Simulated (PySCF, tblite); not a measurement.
# C₅H₁₃FGeO: geometry, infrared bands and NMR shifts

What infrared bands and NMR shifts should C₅H₁₃FGeO (`CC(C)O[C@@H](F)[CH2][GeH3]`) show?

The runs use tblite 0.8.0 and PySCF 2.14.0, with density-fitted response routines of our own; the level of theory stands in each step. All values are computed, except where a source is named. Atoms count from 0, in the outputs and in this text.

**1. Starting geometry**

21 atoms, charge 0, multiplicity 1; geometry from: force field or distance geometry start.

Bonds of the start (Å): C0–C1 1.50, C1–C2 1.52, C1–O3 1.38, O3–C4 1.38, C4–F5 1.41, C4–C6 1.50, C6–Ge7 1.93, C0–H8 1.11, C0–H9 1.12, C0–H10 1.12, C1–H11 1.10, C2–H12 1.13, C2–H13 1.11, C2–H14 1.10, C4–H15 1.10, C6–H16 1.11, C6–H17 1.12, Ge7–H18 1.55, Ge7–H19 1.56, Ge7–H20 1.56.

**2. Relaxing the molecule with GFN2-xTB**

What the job is given:

```
{"job": {"kind": "relax", "xc": "GFN2-xTB", "basis": "xTB"}, "charge": 0, "multiplicity": 1}
C     -2.627200     0.487800    -0.067800
C     -1.230700    -0.047300     0.014300
C     -1.280700    -1.242200     0.956500
O     -0.305200     0.905100     0.401600
C      0.621800     1.035900    -0.613000
F      0.447700     2.360700    -1.054300
C      2.060600     0.939800    -0.182800
Ge     2.529400    -0.739400     0.653600
H     -2.669100     1.430800    -0.643700
H     -3.251700    -0.287100    -0.573100
H     -3.077200     0.610500     0.949300
H     -1.001900    -0.455200    -0.983100
H     -2.311300    -1.298000     1.407000
H     -0.555600    -1.078600     1.774700
H     -1.026900    -2.139500     0.382300
H      0.383800     0.366800    -1.452500
H      2.402600     1.793800     0.430300
H      2.662800     0.986100    -1.127900
H      1.837900    -0.992300     2.014300
H      4.064500    -0.701600     0.944900
H      2.317800    -1.919200    -0.348900
```

Command:

```
> OMP_NUM_THREADS=1 python probes_run.py task.json out
```

One launch serves the whole session: the jobs run in the order shown.

Log:

```text
step      E/eV     max force
  0    -762.72702    2.132
  1    -762.99184    0.884
  2    -763.11772    0.706
  3    -763.17354    0.570
  4    -763.23053    0.538
  5    -763.26341    0.487
  6    -763.29909    0.409
  7    -763.32390    0.387
  8    -763.34535    0.359
  9    -763.36237    0.364
 10    -763.37753    0.280
 11    -763.39178    0.257
 12    -763.40579    0.301
 13    -763.42144    0.361
 14    -763.43975    0.339
 15    -763.45874    0.348
 16    -763.47723    0.342
 17    -763.49564    0.369
 18    -763.51632    0.384
 19    -763.54090    0.328
 20    -763.56533    0.320
 21    -763.58577    0.285
 22    -763.60415    0.326
 23    -763.61915    0.469
 24    -763.62495    0.359
 25    -763.63816    0.183
 26    -763.64413    0.183
 27    -763.65208    0.201
 28    -763.65771    0.178
 29    -763.66374    0.156
 30    -763.66911    0.142
 31    -763.67653    0.164
 32    -763.68383    0.196
 33    -763.69202    0.190
 34    -763.69819    0.161
 35    -763.70239    0.139
 36    -763.70535    0.107
 37    -763.70792    0.101
 38    -763.71060    0.109
 39    -763.71383    0.128
 40    -763.71770    0.143
 41    -763.72176    0.126
 42    -763.72529    0.111
 43    -763.72824    0.102
 44    -763.73111    0.133
 45    -763.73396    0.146
 46    -763.73643    0.129
 47    -763.73865    0.115
 48    -763.74125    0.131
 49    -763.74465    0.168
 50    -763.74837    0.178
 51    -763.75106    0.150
 52    -763.75300    0.127
 53    -763.75516    0.111
 54    -763.75859    0.138
 55    -763.76123    0.150
 56    -763.76491    0.133
 57    -763.76774    0.091
 58    -763.76991    0.082
 59    -763.77127    0.063
 60    -763.77223    0.083
 61    -763.77326    0.079
 62    -763.77421    0.073
 63    -763.77554    0.042
 64    -763.77592    0.041
 65    -763.77657    0.041
 66    -763.77690    0.038
 67    -763.77725    0.035
 68    -763.77755    0.041
 69    -763.77788    0.050
 70    -763.77828    0.048
 71    -763.77877    0.044
 72    -763.77932    0.049
 73    -763.77986    0.053
 74    -763.78039    0.056
 75    -763.78096    0.048
 76    -763.78160    0.045
 77    -763.78223    0.053
 78    -763.78283    0.067
 79    -763.78333    0.050
 80    -763.78375    0.042
 81    -763.78408    0.039
 82    -763.78435    0.040
 83    -763.78456    0.037
 84    -763.78474    0.036
 85    -763.78490    0.039
 86    -763.78506    0.039
 87    -763.78521    0.040
 88    -763.78535    0.032
 89    -763.78546    0.018
 90    -763.78553    0.017
 91    -763.78559    0.019
 92    -763.78566    0.020
 93    -763.78574    0.018
 94    -763.78581    0.014
 95    -763.78586    0.015
 96    -763.78589    0.011
 97    -763.78591    0.009
```

Along the way: (not every step is listed)

| step | energy from step 0 (eV) | largest force (eV/Å) |
| --- | --- | --- |
| 0 | 0.0000 | 2.1320 |
| 1 | -0.2648 | 0.8838 |
| 2 | -0.3907 | 0.7059 |
| 3 | -0.4465 | 0.5701 |
| 4 | -0.5035 | 0.5379 |
| 5 | -0.5364 | 0.4873 |
| 6 | -0.5721 | 0.4090 |
| 7 | -0.5969 | 0.3873 |
| 8 | -0.6183 | 0.3595 |
| 16 | -0.7502 | 0.3424 |
| 24 | -0.8979 | 0.3589 |
| 32 | -0.9568 | 0.1961 |
| 40 | -0.9907 | 0.1425 |
| 48 | -1.0142 | 0.1308 |
| 56 | -1.0379 | 0.1329 |
| 64 | -1.0489 | 0.0408 |
| 72 | -1.0523 | 0.0495 |
| 80 | -1.0567 | 0.0422 |
| 88 | -1.0583 | 0.0324 |
| 92 | -1.0586 | 0.0200 |
| 93 | -1.0587 | 0.0177 |
| 94 | -1.0588 | 0.0143 |
| 95 | -1.0588 | 0.0152 |
| 96 | -1.0589 | 0.0112 |
| 97 | -1.0589 | 0.0090 |

Distances of close pairs at the start and the end, largest changes first:

| bond | before (Å) | after (Å) | change (Å) |
| --- | --- | --- | --- |
| Ge7–H20 | 1.563 | 1.495 | -0.067 |
| Ge7–H18 | 1.547 | 1.486 | -0.062 |
| Ge7–H19 | 1.563 | 1.502 | -0.061 |
| C1–O3 | 1.383 | 1.430 | +0.047 |
| C2–H12 | 1.126 | 1.086 | -0.040 |
| C6–Ge7 | 1.934 | 1.972 | +0.038 |
| C6–H17 | 1.122 | 1.088 | -0.034 |
| C0–H10 | 1.119 | 1.087 | -0.032 |

The end geometry stands in the next job.

**3. Infrared spectrum with GFN2-xTB**

What the job is given:

```
{"job": {"kind": "ir", "xc": "GFN2-xTB", "basis": "xTB"}, "charge": 0, "multiplicity": 1}
C     -2.381286     0.725255     0.107197
C     -1.288524    -0.328078    -0.055118
C     -1.498439    -1.498695     0.897353
O      0.005096     0.204007     0.241856
C      0.665198     0.879494    -0.750946
F      0.062719     2.108757    -0.992456
C      2.089098     1.075858    -0.290563
Ge     2.564782    -0.573193     0.679903
H     -2.232358     1.548842    -0.585450
H     -3.352514     0.277434    -0.085417
H     -2.365502     1.117527     1.120995
H     -1.277993    -0.690549    -1.096241
H     -2.439431    -1.994553     0.678186
H     -1.513498    -1.135786     1.921440
H     -0.683189    -2.211446     0.796068
H      0.601444     0.348727    -1.718187
H      2.118607     1.929753     0.385066
H      2.741710     1.291411    -1.134004
H      1.932671    -0.661222     2.021365
H      4.054731    -0.621515     0.866216
H      2.187758    -1.775086    -0.125651
```

Log:

```text
mode    cm-1     km/mol
  1      29.3      0.11
  2      68.7      3.61
  3      85.9      1.21
  4     133.4      4.24
  5     174.3      0.02
  6     191.7      1.90
  7     213.6      2.44
  8     245.0      0.81
  9     283.3      8.39
 10     339.5      5.11
 11     357.2      5.41
 12     472.9     37.39
 13     480.5      2.72
 14     497.1     47.92
 15     543.9     31.09
 16     575.9      9.03
 17     670.6     50.35
 18     768.2    100.41
 19     777.6    305.68
 20     858.5    116.13
 21     869.2    131.99
 22     888.9      3.30
 23     917.4    115.01
 24     944.1      2.62
 25     954.1     59.59
 26     973.8      8.93
 27    1016.7     56.77
 28    1127.4     40.33
 29    1140.1     95.42
 30    1141.9     46.69
 31    1166.0     40.56
 32    1185.4     11.22
 33    1205.9     67.37
 34    1296.6     50.03
 35    1315.4     39.88
 36    1316.9      7.84
 37    1341.9      9.90
 38    1395.3     10.02
 39    1410.0     12.07
 40    1444.2      2.79
 41    1470.3      1.93
 42    1482.4      1.94
 43    1486.8      1.53
 44    1496.3      8.02
 45    1978.2    206.60
 46    2054.9    469.50
 47    2124.5    368.28
 48    2819.4     74.16
 49    2841.7     65.12
 50    2990.5     25.65
 51    3000.5     18.28
 52    3034.5     21.75
 53    3043.4     14.85
 54    3046.4     11.96
 55    3051.0     26.71
 56    3053.5     48.88
 57    3059.2     12.30
```

Which atoms move in the most intense modes:

| cm⁻¹ | km/mol | atoms |
| --- | --- | --- |
| 768 | 100.4 | C6 22 %, H16 19 %, H17 18 %, H18 14 % |
| 778 | 305.7 | H20 36 %, H19 26 %, H18 23 % |
| 858 | 116.1 | H20 44 %, H18 35 %, H19 17 % |
| 869 | 132.0 | H19 42 %, H18 23 %, H20 17 % |
| 917 | 115.0 | C4 39 %, F5 21 % |
| 1978 | 206.6 | H19 68 %, H20 24 % |
| 2055 | 469.5 | H20 67 %, H19 29 % |
| 2124 | 368.3 | H18 89 % |

**4. Nuclear shieldings: PBE0/pcSseg-1**

Settings changed since step 3:

```diff
@@ -1,2 +1,2 @@
-{"job": {"kind": "ir", "xc": "GFN2-xTB", "basis": "xTB"}, "charge": 0, "multiplicity": 1}
+{"job": {"kind": "nmr", "xc": "PBE0", "basis": "pcSseg-1"}, "charge": 0, "multiplicity": 1}
 C     -2.381286     0.725255     0.107197
```

With the program's defaults for keys left out, this is: GIAO PBE0/pcSseg-1 NMR shielding, non-relativistic, gas phase.

Log:

```text
coarse grid: 75936 points
cycle   1  E = -2449.3410958129  dE =  1.318e-01  |g| = 1.114e+00  |ddm| = 3.922e+00
cycle   2  E = -2449.2530505881  dE =  8.805e-02  |g| = 1.299e+00  |ddm| = 1.353e+00
cycle   3  E = -2449.4777379309  dE = -2.247e-01  |g| = 1.551e-01  |ddm| = 8.709e-01
cycle   4  E = -2449.4810714785  dE = -3.334e-03  |g| = 6.321e-02  |ddm| = 1.238e-01
cycle   5  E = -2449.4816542512  dE = -5.828e-04  |g| = 1.074e-02  |ddm| = 4.616e-02
cycle   6  E = -2449.4816724907  dE = -1.824e-05  |g| = 4.226e-03  |ddm| = 1.049e-02
cycle   7  E = -2449.4816751696  dE = -2.679e-06  |g| = 7.254e-04  |ddm| = 2.973e-03
final grid: 161728 points
cycle   8  E = -2449.4817035985  dE = -4.911e-08  |g| = 9.563e-04  |ddm| = 2.360e-03
cycle   9  E = -2449.4817034423  dE =  1.562e-07  |g| = 1.374e-03  |ddm| = 1.661e-03
cycle  10  E = -2449.4817037672  dE = -3.250e-07  |g| = 1.133e-04  |ddm| = 9.558e-04
cycle  11  E = -2449.4817037699  dE = -2.621e-09  |g| = 2.862e-05  |ddm| = 1.160e-04
cycle  12  E = -2449.4817037700  dE = -1.219e-10  |g| = 3.499e-06  |ddm| = 1.909e-05
converged SCF energy = -2449.4817037700

GIAO shielding tensors (ppm)
atom      isotropic    diamagn.    paramagn.     s11        s22        s33       span
  0 C      160.659     248.086     -87.427    144.070    152.218    185.690     41.621
  1 C      106.960     242.419    -135.458     80.669     82.330    157.882     77.213
  2 C      161.789     248.779     -86.991    143.860    156.272    185.234     41.374
  3 O      190.633     405.975    -215.342    137.656    204.533    229.712     92.056
  4 C       69.664     241.547    -171.884     42.714     72.669     93.608     50.894
  5 F      298.958     476.734    -177.776    228.098    312.390    356.386    128.288
  6 C      165.311     255.796     -90.485    137.771    162.109    196.053     58.283
  7 Ge    1580.354    2755.492   -1175.138   1518.435   1563.282   1659.345    140.910
  8 H       29.621      30.799      -1.178     24.134     30.093     34.636     10.503
  9 H       30.846      29.383       1.463     26.369     28.384     37.784     11.415
 10 H       30.475      30.732      -0.257     27.821     28.532     35.073      7.252
 11 H       28.018      32.805      -4.787     25.991     27.133     30.930      4.939
 12 H       30.734      29.727       1.007     26.381     28.252     37.568     11.187
 13 H       30.405      31.239      -0.834     27.918     28.483     34.815      6.897
 14 H       30.130      31.656      -1.526     25.309     29.878     35.202      9.893
 15 H       26.229      32.280      -6.051     24.179     26.252     28.257      4.078
 16 H       29.845      31.639      -1.794     25.890     28.282     35.361      9.471
 17 H       30.201      30.224      -0.023     25.035     28.133     37.437     12.402
 18 H       28.119      30.518      -2.399     20.843     24.753     38.761     17.918
 19 H       28.288      28.654      -0.366     21.326     22.270     41.269     19.943
 20 H       28.417      30.363      -1.946     21.773     24.667     38.812     17.039
```

Run time: 62 s. Hardware: 1 thread of Arm Neoverse V1, shared host; peak memory 1.1 GiB.

The references, computed at this level on geometries of the same kind, shield at (ppm): 1H TMS 31.72, 13C TMS 186.9, 19F CFCl3 170.9, 17O H2O 336.1, 73Ge GeMe4 1331. Their shielding less the atom's gives the shift. The references are single molecules in the gas phase, so shifts against H2O, NH3, PH3, H3PO4 or CFCl3 are not on the usual liquid scales and can be off by tens of ppm. Atoms listed in one row are averaged.

| atoms | environment | σ (ppm) | δ (ppm) |
| --- | --- | --- | --- |
| C4 | sp3 CH bonded to F and O | 69.7 | 117.3 |
| C1 | sp3 CH bonded to O | 107.0 | 80.0 |
| C0 | methyl carbon | 160.7 | 26.3 |
| C2 | methyl carbon | 161.8 | 25.1 |
| C6 | sp3 CH2 bonded to Ge | 165.3 | 21.6 |
| H15 | hydrogen on an sp3 CH bonded to F and O | 26.23 | 5.49 |
| H11 | hydrogen on an sp3 CH bonded to O | 28.02 | 3.70 |
| H18, H19, H20 | hydrogen on a germanium bonded to C | 28.27 | 3.44 |
| H16 | hydrogen on an sp3 CH2 bonded to Ge | 29.84 | 1.87 |
| H17 | hydrogen on an sp3 CH2 bonded to Ge | 30.20 | 1.52 |
| H8, H9, H10 | hydrogen on a methyl carbon | 30.31 | 1.40 |
| H12, H13, H14 | hydrogen on a methyl carbon | 30.42 | 1.29 |
| O3 | ether oxygen | 190.6 | 145.4 |
| F5 | fluorine on an sp3 carbon | 299.0 | -128.0 |
| Ge7 | germanium bonded to C, 3 H | 1580 | -249 |

Charges from the same density, by scheme (e):

| atoms | Mulliken | IAO | Hirshfeld | ESP fit |
| --- | --- | --- | --- | --- |
| C0 | -0.22 | -0.44 | -0.13 | -0.56 |
| C1 | -0.07 | 0.10 | 0.06 | 0.49 |
| C2 | -0.22 | -0.42 | -0.12 | -0.60 |
| O3 | -0.53 | -0.38 | -0.10 | -0.33 |
| C4 | 0.46 | 0.36 | 0.12 | 0.44 |
| F5 | -0.34 | -0.34 | -0.12 | -0.29 |
| C6 | -0.48 | -0.53 | -0.17 | -0.47 |
| Ge7 | 0.25 | 0.50 | 0.29 | 0.35 |

Mayer bond orders: C0–C1 1.05, C1–C2 1.05, C1–O3 0.83, O3–C4 0.98, C4–F5 0.88, C4–C6 1.01, C6–Ge7 0.91.

**5. What came out**

| quantity | value |
| --- | --- |
| strongest single infrared mode (GFN2-xTB) | 2055 cm⁻¹, 470 km/mol |
| zero-point energy (GFN2-xTB) | 104.1 kcal/mol |
| 13C shifts against TMS (PBE0/pcSseg-1) | 117.3, 80.0, 26.3, 25.1, 21.6 ppm |
| 1H shifts against TMS (PBE0/pcSseg-1, means over atoms taken as alike) | 5.49, 3.70, 3.44, 1.87, 1.52, 1.40, 1.29 ppm |
| 17O shifts against H2O (PBE0/pcSseg-1) | 145.4 ppm |
| 19F shifts against CFCl3 (PBE0/pcSseg-1) | -128.0 ppm |
| 73Ge shifts against GeMe4 (PBE0/pcSseg-1) | -249 ppm |

**Reading.** Over 97 steps the energy fell by 1.059 eV; of the close pairs, Ge7–H20 changed most, 1.563 to 1.495 Å. All 57 modes are real, so the xTB geometry is a minimum. The strongest single mode, at 2055 cm⁻¹, moves mainly H20. GFN2-xTB is a fitted tight-binding method: band positions and strengths are rough. Its intensities can rank the bands wrongly. H15 (hydrogen on an sp3 CH bonded to F and O) lies farthest downfield among hydrogen, at 5.49 ppm; its carbon carries F and O, an electronegative neighbour. At PBE0/pcSseg-1: The widest tensor belongs to Ge7: span 141 ppm, with a paramagnetic part of -1175 ppm. Spin-orbit coupling is left out, which matters for shieldings and couplings at and beside the heavy atoms.
